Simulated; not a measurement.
# Tellurium, beta-Sn type under PBEsol: ground state and equation of state

Aim: take tellurium in the beta-Sn type structure, relax it, solve it on a dense k-mesh, then scale the cell to 7 volumes from 88 to 112 % of the relaxed one and try a fit of the equation of state. Spin polarisation is left out. The k-meshes are 11×11×8 for the relaxation; 21×21×10 for the dense run; 14×14×7 for the volumes.

Program: an electronic-structure code. Level of theory: DFT PBEsol, plane waves (420 eV) with PAW, scalar-relativistic; PBE-made PAW files. These are calculated values, not measurements.

## (1) The system as given

Symmetry: I4_1/amd, No. 141, tetragonal system. The conventional cell has a = 6.053 Å, b = 6.053 Å, c = 3.305 Å, α = 90.00°, β = 90.00°, γ = 90.00°. Te (site symmetry -4m2) is surrounded by 6 Te at 3.14 to 3.31 Å.

Structure file:

```cif
data_structure
_symmetry_space_group_name_H-M 'I4_1/amd:1'
_symmetry_Int_Tables_number 141
_cell_length_a 6.0534
_cell_length_b 6.0534
_cell_length_c 3.3052
_cell_angle_alpha 90.000
_cell_angle_beta 90.000
_cell_angle_gamma 90.000
_cell_volume 121.11
loop_
_atom_site_label
_atom_site_type_symbol
_atom_site_symmetry_multiplicity
_atom_site_Wyckoff_symbol
_atom_site_fract_x
_atom_site_fract_y
_atom_site_fract_z
_atom_site_occupancy
Te1 Te 4 a 0.00000 0.00000 0.00000 1
```

## (2) Geometry optimisation

File input.yaml:

```yaml
crystal:
  lattice:
    - [-3.0267059219, 3.0267059219, 1.6525814334]
    - [3.0267059219, -3.0267059219, 1.6525814334]
    - [3.0267059219, 3.0267059219, -1.6525814334]
  atoms:
    - { symbol: Te, position: [0.0, 0.0, 0.0] }
    - { symbol: Te, position: [0.75, 0.25, 0.5] }
hamiltonian:
  xc: pbesol
  pseudopotentials:
    kind: paw
    paw:
      Te: "pseudopotentials/Te.paw"
basis:
  ecutwfc: 420
  fft_grid_basis: typed
kpoints:
  mp_grid: { grid: [11, 11, 8], shift: [0, 0, 0] }
magnetization:
  spin_polarized: false
scf:
  occupations: { method: fermi_dirac, width: 0.1 }
relax:
  max_steps: 60
  f_tol: 0.01
  cell: {}
```

Standard output:

```text
Warning: <dir> the record states the generating functional pbe (its physics header spells it `PBE`), which answers neither for hamiltonian.xc's functional nor for the pbesol family's — results may be inconsistent (PPs are generated against a specific XC)
Warning: crystal.symmetry: narrowed to the stabiliser of the k-point mesh — unitary ops 16 → 4; excluded 12 operations that carry a point of the 11×11×8 mesh (shift [0, 0, 0]) off the mesh (the run samples exactly the mesh kpoints.mp_grid names, as under crystal.symmetry.detect: false, and its converged state has the mesh's symmetry, not the crystal's; ε∞, the Born charges and the force constants of a linear response (`dielectric:` by the response, `phonons.method: dfpt`) are averaged over those of the crystal's operations that the state keeps within a tolerance, where `mesh_tensors`, `unaveraged_element` or `gamma_mean_max_change_ev_ang2` stands beside them; a row that `dielectric.field_direction` solves alone is averaged likewise, with nothing beside; a Γ-centred mesh of equal divisions is mapped onto itself by every operation and keeps the whole group, as does a half-shifted one under kpoints.further_shifts: images)
Warning: RAYON_NUM_THREADS=2 ignored (pool sized by the plan → 2); use --threads N
Engine: dft, aarch64-unknown-linux-gnu
Pseudopotentials: kind: paw
Pseudopotential: Te, paw, valence charge 16, recommended cutoff 420 eV (normal), <dir>
Functional definition: PBEsol
  exchange = pbesol_x
  correlation = pbesol_c
Crystal: 2 atoms, lattice volume = 60.557 Å³
Basis set: ecut = 420 eV, 1173 PW (Γ), exchange–correlation on 64×64×64 points (8 copies of the dense FFT grid, shifted against one another)
Bands: 20, of which v1, the nominal top of the filled ones, is band 16 counted from 1 (15 counted from 0)
Symmetry: 4 space group operations
k-points: 270 of 968
Non-local potential: Te, projectors of the file, l = 0: 2, l = 1: 2, l = 2: 2, l = 3: 2
PAW form: soft (Blöchl's): semilocal exchange-correlation on the pseudo side does not see the compensation charge
PAW frozen core: Te, regenerated for the run's functional, and the local potential with it (the file was generated under x = pbe(κ = 0.804, μ = 0.2195149727645171), c = pbe(β = 0.06672455060314922))
PAW one-centre angular grid: Te, 590 points (default); XC on 64 Gauss nodes
Initial density: superposition of atomic densities (neutral atoms: chi_scale 0, normalization atom), corrected by the library's trained network
Initial wavefunctions: pseudopotential atomic-orbital guess
Functional: x = pbesol(κ = 0.804, μ = 0.12345679012345678), c = pbesol(β = 0.046)
SCF iter   1: F=—  HF=-13802.623048 eV  |F-HF|=—  |Δ(HF+E_count)|=         —  Δρ=2.40e-3  dr2=1.56e-3  ethr=1.77e-3  ⟨swp⟩=6.1  Hψ=27046  notcnv=0
preconditioner: auto → Kerker (q_TF=auto, 2.453 Å⁻¹)  [metal: Δε(μ)=0.008 eV  Ē_g=9.379 eV  σ=0.100 eV  W_gap=0.02  n_scr=16 (ndim 8)  ℏωp=16.5 eV  f_vac=0.000  D(μ)=1.37/eV (n_scr^D=4)]
SCF iter   2: F=—  HF=-13802.621148 eV  |F-HF|=—  |Δ(HF+E_count)|=   1.90e-3  Δρ=1.41e-3  dr2=5.84e-4  ethr=4.88e-6  ⟨swp⟩=2.0  Hψ=8504  notcnv=0
SCF iter   3: F=—  HF=-13802.621154 eV  |F-HF|=—  |Δ(HF+E_count)|=   6.09e-6  Δρ=2.99e-4  dr2=5.88e-5  ethr=1.82e-6  ⟨swp⟩=2.0  Hψ=9710  notcnv=0
SCF iter   4: F=—  HF=-13802.621118 eV  |F-HF|=—  |Δ(HF+E_count)|=   3.56e-5  Δρ=1.50e-4  dr2=1.98e-5  ethr=1.84e-7  ⟨swp⟩=2.0  Hψ=9126  notcnv=0
SCF iter   5: F=—  HF=-13802.621112 eV  |F-HF|=—  |Δ(HF+E_count)|=   6.72e-6  Δρ=6.72e-5  dr2=3.44e-6  ethr=6.19e-8  ⟨swp⟩=2.7  Hψ=9072  notcnv=0
SCF iter   6: F=—  HF=-13802.621110 eV  |F-HF|=—  |Δ(HF+E_count)|=   1.76e-6  Δρ=1.59e-5  dr2=1.92e-7  ethr=1.08e-8  ⟨swp⟩=2.0  Hψ=9656  notcnv=0
SCF iter   7: F=-13802.621110 eV  HF=-13802.621110 eV  |F-HF|=1.69e-8  |Δ(HF+E_count)|=   1.41e-7  Δρ=4.11e-6  dr2=1.11e-8  ethr=3.13e-10  ⟨swp⟩=5.0  Hψ=18419  notcnv=0
SCF 1 converged in 7 iterations: F = -13802.621110 eV  dr2 = 1.11e-8
relax step   1: F+E_penalty+E_count = -13802.62110973 eV  Δ(F+E_penalty+E_count) = +0.000e0 eV  max|allowed force component| = 2.995e-3 eV/Å  Δτ_max = 0.0000 Å  P = +0.483 GPa  Ω = 60.557 Å³  (7 SCF iters, dr2 threshold 1.00e-7 eV, accepted)
Crystal: 2 atoms, lattice volume = 61.401 Å³
Basis set: ecut = 420 eV, 1213 PW (Γ), exchange–correlation on 64×64×64 points (8 copies of the dense FFT grid, shifted against one another)
Initial density: handed on by an earlier stage of this run
Initial wavefunctions: those handed on with the density
iter 1 solved again at ethr=2.23e-6 eV; its pass at ethr=3.10e-3 eV (dr2=7.15e-4 eV) is discarded
SCF iter   1: F=—  HF=-13802.640154 eV  |F-HF|=—  |Δ(HF+E_count)|=         —  Δρ=9.57e-4  dr2=5.56e-4  ethr=2.23e-6  ⟨swp⟩=2.1  Hψ=34696  notcnv=0
preconditioner: auto → Kerker (q_TF=auto, 2.447 Å⁻¹)  [metal: Δε(μ)=0.038 eV  Ē_g=9.332 eV  σ=0.100 eV  W_gap=0.09  n_scr=16 (ndim 8)  ℏωp=16.4 eV  f_vac=0.000  D(μ)=1.40/eV (n_scr^D=4)]
SCF iter   2: F=—  HF=-13802.640071 eV  |F-HF|=—  |Δ(HF+E_count)|=   8.22e-5  Δρ=6.01e-4  dr2=2.40e-4  ethr=1.74e-6  ⟨swp⟩=1.0  Hψ=5400  notcnv=0
SCF iter   3: F=—  HF=-13802.640017 eV  |F-HF|=—  |Δ(HF+E_count)|=   5.45e-5  Δρ=8.62e-5  dr2=4.66e-6  ethr=7.51e-7  ⟨swp⟩=2.0  Hψ=7023  notcnv=0
SCF iter   4: F=—  HF=-13802.640022 eV  |F-HF|=—  |Δ(HF+E_count)|=   5.28e-6  Δρ=2.52e-5  dr2=6.78e-7  ethr=1.46e-8  ⟨swp⟩=2.4  Hψ=9524  notcnv=0
SCF iter   5: F=-13802.640022 eV  HF=-13802.640022 eV  |F-HF|=4.25e-9  |Δ(HF+E_count)|=   6.72e-8  Δρ=6.26e-6  dr2=2.28e-8  ethr=6.25e-10  ⟨swp⟩=4.9  Hψ=17591  notcnv=0
SCF 2 converged in 5 iterations: F = -13802.640022 eV  dr2 = 2.28e-8
relax step   2: F+E_penalty+E_count = -13802.64002224 eV  Δ(F+E_penalty+E_count) = -1.891e-2 eV  max|allowed force component| = 1.850e-3 eV/Å  Δτ_max = 0.0004 Å  P = -0.376 GPa  Ω = 61.401 Å³  energy of the carried Pulay correction = -1.597e-4 eV  (5 SCF iters, dr2 threshold 2.00e-7 eV, accepted)
Crystal: 2 atoms, lattice volume = 59.946 Å³
Basis set: ecut = 420 eV, 1181 PW (Γ), exchange–correlation on 64×64×64 points (8 copies of the dense FFT grid, shifted against one another)
iter 1 solved again at ethr=5.71e-6 eV; its pass at ethr=3.10e-3 eV (dr2=1.83e-3 eV) is discarded
SCF iter   1: F=—  HF=-13802.666532 eV  |F-HF|=—  |Δ(HF+E_count)|=         —  Δρ=1.67e-3  dr2=1.35e-3  ethr=5.71e-6  ⟨swp⟩=2.0  Hψ=35550  notcnv=0
preconditioner: auto → Kerker (q_TF=auto, 2.457 Å⁻¹)  [metal: Δε(μ)=0.003 eV  Ē_g=9.473 eV  σ=0.100 eV  W_gap=0.01  n_scr=16 (ndim 8)  ℏωp=16.6 eV  f_vac=0.000  D(μ)=1.32/eV (n_scr^D=4)]
SCF iter   2: F=—  HF=-13802.666401 eV  |F-HF|=—  |Δ(HF+E_count)|=   1.31e-4  Δρ=1.05e-3  dr2=5.58e-4  ethr=4.22e-6  ⟨swp⟩=1.0  Hψ=5400  notcnv=0
SCF iter   3: F=—  HF=-13802.666339 eV  |F-HF|=—  |Δ(HF+E_count)|=   6.26e-5  Δρ=1.11e-4  dr2=5.56e-6  ethr=1.74e-6  ⟨swp⟩=2.0  Hψ=7014  notcnv=0
SCF iter   4: F=—  HF=-13802.666342 eV  |F-HF|=—  |Δ(HF+E_count)|=   3.81e-6  Δρ=3.14e-5  dr2=5.86e-7  ethr=1.74e-8  ⟨swp⟩=2.5  Hψ=9887  notcnv=0
SCF iter   5: F=-13802.666343 eV  HF=-13802.666343 eV  |F-HF|=9.59e-9  |Δ(HF+E_count)|=   1.35e-7  Δρ=6.82e-6  dr2=3.61e-8  ethr=6.25e-10  ⟨swp⟩=4.5  Hψ=18544  notcnv=0
SCF 3 converged in 5 iterations: F = -13802.666343 eV  dr2 = 3.61e-8
relax step   3: F+E_penalty+E_count = -13802.66634253 eV  Δ(F+E_penalty+E_count) = -2.632e-2 eV  max|allowed force component| = 4.560e-3 eV/Å  Δτ_max = 0.0012 Å  P = +1.240 GPa  Ω = 59.946 Å³  energy of the carried Pulay correction = +1.345e-4 eV  (5 SCF iters, dr2 threshold 2.00e-7 eV, accepted)
[... from here on, the SCF cycles and remarks between the steps are left out ...]
relax step   4: F+E_penalty+E_count = -13802.67060999 eV  Δ(F+E_penalty+E_count) = -4.267e-3 eV  max|allowed force component| = 1.448e-2 eV/Å  Δτ_max = 0.0058 Å  P = -0.259 GPa  Ω = 61.508 Å³  energy of the carried Pulay correction = -1.706e-4 eV  (5 SCF iters, dr2 threshold 2.00e-7 eV, accepted)
relax step   5: F+E_penalty+E_count = -13802.67114403 eV  Δ(F+E_penalty+E_count) = -5.340e-4 eV  max|allowed force component| = 5.389e-3 eV/Å  Δτ_max = 0.0050 Å  P = -0.056 GPa  Ω = 61.255 Å³  energy of the carried Pulay correction = -1.227e-4 eV  (4 SCF iters, dr2 threshold 2.00e-7 eV, accepted)
relax step   6: F+E_penalty+E_count = -13802.67203029 eV  Δ(F+E_penalty+E_count) = -8.863e-4 eV  max|allowed force component| = 7.690e-3 eV/Å  Δτ_max = 0.0014 Å  P = -0.024 GPa  Ω = 61.220 Å³  energy of the carried Pulay correction = -1.158e-4 eV  (4 SCF iters, dr2 threshold 1.80e-7 eV, accepted)
relax step   7: F+E_penalty+E_count = -13802.67818647 eV  Δ(F+E_penalty+E_count) = -6.156e-3 eV  max|allowed force component| = 8.504e-2 eV/Å  Δτ_max = 0.0104 Å  P = +0.550 GPa  Ω = 60.510 Å³  energy of the carried Pulay correction = +2.338e-5 eV  (5 SCF iters, dr2 threshold 2.00e-7 eV, accepted)
relax step   8: F+E_penalty+E_count = -13802.70556020 eV  Δ(F+E_penalty+E_count) = -2.737e-2 eV  max|allowed force component| = 4.267e-2 eV/Å  Δτ_max = 0.0362 Å  P = +0.259 GPa  Ω = 60.543 Å³  energy of the carried Pulay correction = +1.505e-5 eV  (5 SCF iters, dr2 threshold 2.00e-7 eV, accepted)
relax step   9: F+E_penalty+E_count = -13802.74913573 eV  Δ(F+E_penalty+E_count) = -4.358e-2 eV  max|allowed force component| = 1.692e-2 eV/Å  Δτ_max = 0.0043 Å  P = +0.343 GPa  Ω = 60.037 Å³  energy of the carried Pulay correction = +1.187e-4 eV  (5 SCF iters, dr2 threshold 2.00e-7 eV, accepted)
relax step  10: F+E_penalty+E_count = -13802.75708116 eV  Δ(F+E_penalty+E_count) = -7.945e-3 eV  max|allowed force component| = 1.437e-1 eV/Å  Δτ_max = 0.0216 Å  P = +0.863 GPa  Ω = 59.500 Å³  energy of the carried Pulay correction = +2.284e-4 eV  (5 SCF iters, dr2 threshold 2.00e-7 eV, accepted)
relax step  11: F+E_penalty+E_count = -13802.76514504 eV  Δ(F+E_penalty+E_count) = -8.064e-3 eV  max|allowed force component| = 3.302e-4 eV/Å  Δτ_max = 0.0152 Å  P = -0.012 GPa  Ω = 60.242 Å³  energy of the carried Pulay correction = +8.045e-5 eV  (5 SCF iters, dr2 threshold 2.00e-7 eV, accepted)
relax step  12: F+E_penalty+E_count = -13802.76603314 eV  Δ(F+E_penalty+E_count) = -8.881e-4 eV  max|allowed force component| = 7.963e-3 eV/Å  Δτ_max = 0.0016 Å  P = +0.101 GPa  Ω = 60.164 Å³  energy of the carried Pulay correction = +9.590e-5 eV  (4 SCF iters, dr2 threshold 1.22e-7 eV, accepted)
relax step  13: F+E_penalty+E_count = -13802.76723544 eV  Δ(F+E_penalty+E_count) = -1.202e-3 eV  max|allowed force component| = 2.509e-2 eV/Å  Δτ_max = 0.0000 Å  P = +0.281 GPa  Ω = 60.090 Å³  energy of the carried Pulay correction = +1.115e-4 eV  (4 SCF iters, dr2 threshold 1.86e-7 eV, accepted)
relax step  14: F+E_penalty+E_count = -13802.76901124 eV  Δ(F+E_penalty+E_count) = -1.776e-3 eV  max|allowed force component| = 2.315e-2 eV/Å  Δτ_max = 0.0003 Å  P = +0.325 GPa  Ω = 59.804 Å³  energy of the carried Pulay correction = +1.679e-4 eV  (5 SCF iters, dr2 threshold 2.00e-7 eV, accepted)
relax step  15: F+E_penalty+E_count = -13802.77446116 eV  Δ(F+E_penalty+E_count) = -5.450e-3 eV  max|allowed force component| = 6.405e-2 eV/Å  Δτ_max = 0.0049 Å  P = -0.266 GPa  Ω = 59.581 Å³  energy of the carried Pulay correction = +2.134e-4 eV  (5 SCF iters, dr2 threshold 2.00e-7 eV, accepted)
relax step  16: F+E_penalty+E_count = -13802.77621332 eV  Δ(F+E_penalty+E_count) = -1.752e-3 eV  max|allowed force component| = 8.073e-2 eV/Å  Δτ_max = 0.0097 Å  P = -0.789 GPa  Ω = 58.735 Å³  energy of the carried Pulay correction = +3.858e-4 eV  (5 SCF iters, dr2 threshold 2.00e-7 eV, accepted)
relax step  17: F+E_penalty+E_count = -13802.74647800 eV  Δ(F+E_penalty+E_count) = +2.974e-2 eV  max|allowed force component| = 1.052e-1 eV/Å  Δτ_max = 0.0475 Å  P = +1.486 GPa  Ω = 56.675 Å³  energy of the carried Pulay correction = +8.146e-4 eV  (5 SCF iters, dr2 threshold 2.00e-7 eV, rejected (line search))
relax step  18: F+E_penalty+E_count = -13802.78141149 eV  Δ(F+E_penalty+E_count) = -5.198e-3 eV  max|allowed force component| = 1.799e-2 eV/Å  Δτ_max = 0.0267 Å  P = -0.005 GPa  Ω = 58.819 Å³  energy of the carried Pulay correction = +3.660e-4 eV  (8 SCF iters, accepted)
relax step  19: F+E_penalty+E_count = -13802.78295321 eV  Δ(F+E_penalty+E_count) = -1.542e-3 eV  max|allowed force component| = 5.824e-3 eV/Å  Δτ_max = 0.0063 Å  P = +0.177 GPa  Ω = 58.326 Å³  energy of the carried Pulay correction = +4.696e-4 eV  (5 SCF iters, dr2 threshold 2.00e-7 eV, accepted)
relax step  20: F+E_penalty+E_count = -13802.78314729 eV  Δ(F+E_penalty+E_count) = -1.941e-4 eV  max|allowed force component| = 6.611e-4 eV/Å  Δτ_max = 0.0013 Å  P = +0.061 GPa  Ω = 58.625 Å³  energy of the carried Pulay correction = +4.075e-4 eV  (4 SCF iters, dr2 threshold 1.51e-7 eV, accepted)
relax step  21: F+E_penalty+E_count = -13802.78317555 eV  Δ(F+E_penalty+E_count) = -2.826e-5 eV  max|allowed force component| = 3.580e-4 eV/Å  Δτ_max = 0.0002 Å  P = -0.027 GPa  Ω = 58.658 Å³  energy of the carried Pulay correction = +4.006e-4 eV  (3 SCF iters, dr2 threshold 5.73e-8 eV, accepted)
relax step  22: F+E_penalty+E_count = -13802.78318524 eV  Δ(F+E_penalty+E_count) = -9.688e-6 eV  max|allowed force component| = 3.421e-4 eV/Å  Δτ_max = 0.0006 Å  P = +0.001 GPa  Ω = 58.642 Å³  energy of the carried Pulay correction = +4.039e-4 eV  (3 SCF iters, dr2 threshold 8.72e-9 eV, accepted)
relax step  23: F+E_penalty+E_count = -13802.80276130 eV  Δ(F+E_penalty+E_count) = -1.958e-2 eV  max|allowed force component| = 4.953e-4 eV/Å  Δτ_max = 0.0000 Å  P = +0.597 GPa  Ω = 58.642 Å³  stress off target by 1.70e0 GPa  SCF on the basis re-selected at this cell (its energy is not comparable with the rows above)  (6 SCF iters)
relax step  24: F+E_penalty+E_count = -13802.81283279 eV  Δ(F+E_penalty+E_count) = -1.007e-2 eV  max|allowed force component| = 1.529e-3 eV/Å  Δτ_max = 0.0289 Å  P = +0.209 GPa  Ω = 58.922 Å³  energy of the carried Pulay correction = -6.982e-5 eV  (5 SCF iters, dr2 threshold 2.00e-7 eV, accepted)
relax step  25: F+E_penalty+E_count = -13802.80522416 eV  Δ(F+E_penalty+E_count) = +7.609e-3 eV  max|allowed force component| = 8.854e-2 eV/Å  Δτ_max = 0.0416 Å  P = -0.993 GPa  Ω = 59.260 Å³  energy of the carried Pulay correction = -1.462e-4 eV  (5 SCF iters, dr2 threshold 2.00e-7 eV, rejected (line search))
relax step  26: F+E_penalty+E_count = -13802.81585920 eV  Δ(F+E_penalty+E_count) = -3.026e-3 eV  max|allowed force component| = 1.818e-3 eV/Å  Δτ_max = 0.0111 Å  P = +0.193 GPa  Ω = 58.849 Å³  energy of the carried Pulay correction = -6.077e-5 eV  (8 SCF iters, accepted)
relax step  27: F+E_penalty+E_count = -13802.81600883 eV  Δ(F+E_penalty+E_count) = -1.496e-4 eV  max|allowed force component| = 3.077e-3 eV/Å  Δτ_max = 0.0045 Å  P = +0.058 GPa  Ω = 58.997 Å³  energy of the carried Pulay correction = -9.194e-5 eV  (4 SCF iters, dr2 threshold 2.00e-7 eV, accepted)
relax step  28: F+E_penalty+E_count = -13802.81603542 eV  Δ(F+E_penalty+E_count) = -2.659e-5 eV  max|allowed force component| = 2.503e-3 eV/Å  Δτ_max = 0.0035 Å  P = +0.022 GPa  Ω = 59.078 Å³  energy of the carried Pulay correction = -1.084e-4 eV  (4 SCF iters, dr2 threshold 1.15e-8 eV, accepted)
iter 1 solved again at ethr=1.36e-7 eV; its pass at ethr=3.10e-3 eV (dr2=4.36e-5 eV) is discarded
SCF iter   1: F=—  HF=-13802.816050 eV  |F-HF|=—  |Δ(HF+E_count)|=         —  Δρ=2.62e-4  dr2=9.98e-7  ethr=1.36e-7  ⟨swp⟩=3.1  Hψ=40707  notcnv=0
SCF iter   2: F=—  HF=-13802.816107 eV  |F-HF|=—  |Δ(HF+E_count)|=   5.72e-5  Δρ=1.33e-4  dr2=2.64e-7  ethr=3.12e-9  ⟨swp⟩=2.0  Hψ=6202  notcnv=0
SCF iter   3: F=—  HF=-13802.816127 eV  |F-HF|=—  |Δ(HF+E_count)|=   1.96e-5  Δρ=2.44e-6  dr2=1.48e-9  ethr=8.26e-10  ⟨swp⟩=1.1  Hψ=5426  notcnv=0
SCF iter   4: F=—  HF=-13802.816127 eV  |F-HF|=—  |Δ(HF+E_count)|=   2.44e-9  Δρ=8.90e-7  dr2=4.58e-10  ethr=4.62e-12  ⟨swp⟩=2.0  Hψ=9650  notcnv=0
SCF iter   5: F=—  HF=-13802.816127 eV  |F-HF|=—  |Δ(HF+E_count)|=  2.46e-10  Δρ=1.70e-7  dr2=2.41e-11  ethr=1.43e-12  ⟨swp⟩=1.1  Hψ=5430  notcnv=0
SCF iter   6: F=-13802.816127 eV  HF=-13802.816127 eV  |F-HF|=5.46e-12  |Δ(HF+E_count)|=    0.00e0  Δρ=4.21e-8  dr2=9.26e-13  ethr=1.00e-12  ⟨swp⟩=6.1  Hψ=22719  notcnv=0
SCF 29 converged in 6 iterations: F = -13802.816127 eV  dr2 = 9.26e-13
relax step  29: F+E_penalty+E_count = -13802.81612662 eV  Δ(F+E_penalty+E_count) = -9.120e-5 eV  max|allowed force component| = 2.539e-3 eV/Å  Δτ_max = 0.0000 Å  P = +0.018 GPa  Ω = 59.078 Å³  stress off target by 2.63e-2 GPa  SCF on the basis re-selected at this cell (its energy is not comparable with the rows above)  (6 SCF iters)
basis re-selected at this cell: Δ(F+E_penalty+E_count) = -9.120e-5 eV, ΔP = -0.003 GPa vs the last step (what re-selecting the basis moved, of the pressure what is left beyond the Pulay correction that the steps carried, after the strain that the cell walked since its last selection, with what the two solves' SCF thresholds leave and, on support functions, any second-order correction that the steps lacked; it is no measure of the basis error at this ecutwfc). This SCF's stress stands 2.63e-2 GPa from its target on what of the cell is left free (relax.cell.stress_tol is 5.00e-2 GPa) and its largest allowed force component is 2.54e-3 eV/Å (relax.f_tol is 1.00e-2 eV/Å): within both
SCF converged after 6 iterations
Free energy (F): -13802.816127 eV
Harris-Foulkes:  -13802.816127 eV  (|F-HF|=5.46e-12)
Internal energy: -13802.772255 eV  (E = F + TS)
E sigma→0 (E₀):  -13802.794191 eV
Entropy (-TS):   -0.043872 eV (-21.936 meV/atom)
Fermi energy:    10.744746 eV
--- Per-component energies (eV) ---
  E_band       = -474.079256
  E_kinetic    = 361.775122
  E_local      = -2204.630069  (includes V_loc(G=0)·N_el)
  E_nonlocal   = -616.214641
  E_hartree    = 1476.482671
  E_xc         = -247.152158
  E_vxc        = -208.802854  (∫ρ·V_xc dr)
  E_paw        = -9168.606581  (= ΣΔE_a)
  E_vpaw       = -759.171814  (= ΣTr[D̂ρ^β])
  E_aug_tail   = -0.000378  (compensation charges beyond the density's cutoff)
  E_ewald      = -3405.175851
  E_core_change = 0.749630  (= ΣΔE_core)
  E_smearing   = -0.043872  (= −TS)
  E_closure    = 0.000000  (closes the sum)
  Σ components = -13802.816127   (vs F -13802.816127, Δ=0.00e0)
--- Forces (eV/Å), atoms counted from 1 ---
  atom   1  Te    -0.00253930     0.00253930    -0.00000000
  atom   2  Te     0.00253930    -0.00253930     0.00000000
  max |Σ_I F_I| component: 8.67e-19 eV/Å
--- Stress (GPa, compression-positive) ---
        0.017063      -0.009260      -0.002445
       -0.009260       0.017063      -0.002445
       -0.002445      -0.002445       0.020799
  P = ⅓ Tr σ = 0.0183 GPa (0.183 kbar)
--- Relaxed structure (27 steps of the walk, 25 accepted, 2 SCFs on fresh bases) ---
  F+E_penalty+E_count = -13802.81612662 eV   max|allowed force component| = 2.539e-3 eV/Å   (the final SCF, on the basis selected at the relaxed cell)
  cell:  # Å, volume = 59.0782 Å³
    - [-2.8903883895729385, 2.5235679944515637, 1.5205373165138387]
    - [2.523567994451564, -2.890388389572939, 1.5205373165138392]
    - [3.852722082253399, 3.8527220822533996, -2.192369541993544]
  atoms:
    - { symbol: Te, position: [0.014160807184996982, -0.014160807184996979, -1.1662751692735718e-19] }
    - { symbol: Te, position: [0.7358391928150032, 0.2641608071849969, 0.5] }
```

It took 3.2 min on 2 threads of Arm Neoverse V1, shared host; peak memory 0.55 GiB.

Step by step:

```tsv
step	energy change (meV/atom)	largest force (eV/Å)	pressure (GPa)	volume (Å³/atom)	accepted
1	0.00	0.0030	0.48	30.278	yes
2	-9.46	0.0018	-0.38	30.700	yes
3	-22.62	0.0046	1.24	29.973	yes
4	-24.75	0.0145	-0.26	30.754	yes
5	-25.02	0.0054	-0.06	30.628	yes
6	-25.46	0.0077	-0.02	30.610	yes
7	-28.54	0.0850	0.55	30.255	yes
8	-42.23	0.0427	0.26	30.271	yes
9	-64.01	0.0169	0.34	30.018	yes
10	-67.99	0.1437	0.86	29.750	yes
11	-72.02	0.0003	-0.01	30.121	yes
12	-72.46	0.0080	0.10	30.082	yes
13	-73.06	0.0251	0.28	30.045	yes
14	-73.95	0.0232	0.32	29.902	yes
15	-76.68	0.0641	-0.27	29.791	yes
16	-77.55	0.0807	-0.79	29.368	yes
17	-62.68	0.1052	1.49	28.337	no
18	-80.15	0.0180	-0.01	29.409	yes
19	-80.92	0.0058	0.18	29.163	yes
20	-81.02	0.0007	0.06	29.312	yes
21	-81.03	0.0004	-0.03	29.329	yes
22	-81.04	0.0003	0.00	29.321	yes
23	-90.83	0.0005	0.60	29.321	yes
24	-95.86	0.0015	0.21	29.461	yes
25	-92.06	0.0885	-0.99	29.630	no
26	-97.37	0.0018	0.19	29.425	yes
27	-97.45	0.0031	0.06	29.499	yes
28	-97.46	0.0025	0.02	29.539	yes
29	-97.51	0.0025	0.02	29.539	yes
```

Steps that repeat a cell are solved on a basis chosen anew, so their changes of energy are no gain of the relaxation.

Changes in the cell that was computed:

|  | before | after | change |
| --- | --- | --- | --- |
| a (Å) | 4.588 | 4.127 | -10.0 % |
| b (Å) | 4.588 | 4.127 | -10.0 % |
| c (Å) | 4.588 | 5.873 | +28.0 % |
| α (°) | 97.45 | 101.29 | +3.9 % |
| β (°) | 97.45 | 101.29 | +3.9 % |
| γ (°) | 137.78 | 136.11 | -1.2 % |
| volume (Å³/atom) | 30.278 | 29.539 | -2.4 % |
| shortest distance (Å) | 3.137 | 3.023 | -3.7 % |
| space group (spins left aside) | I4_1/amd | C2/c | changed |

(Part 1 of 2 ends here.)
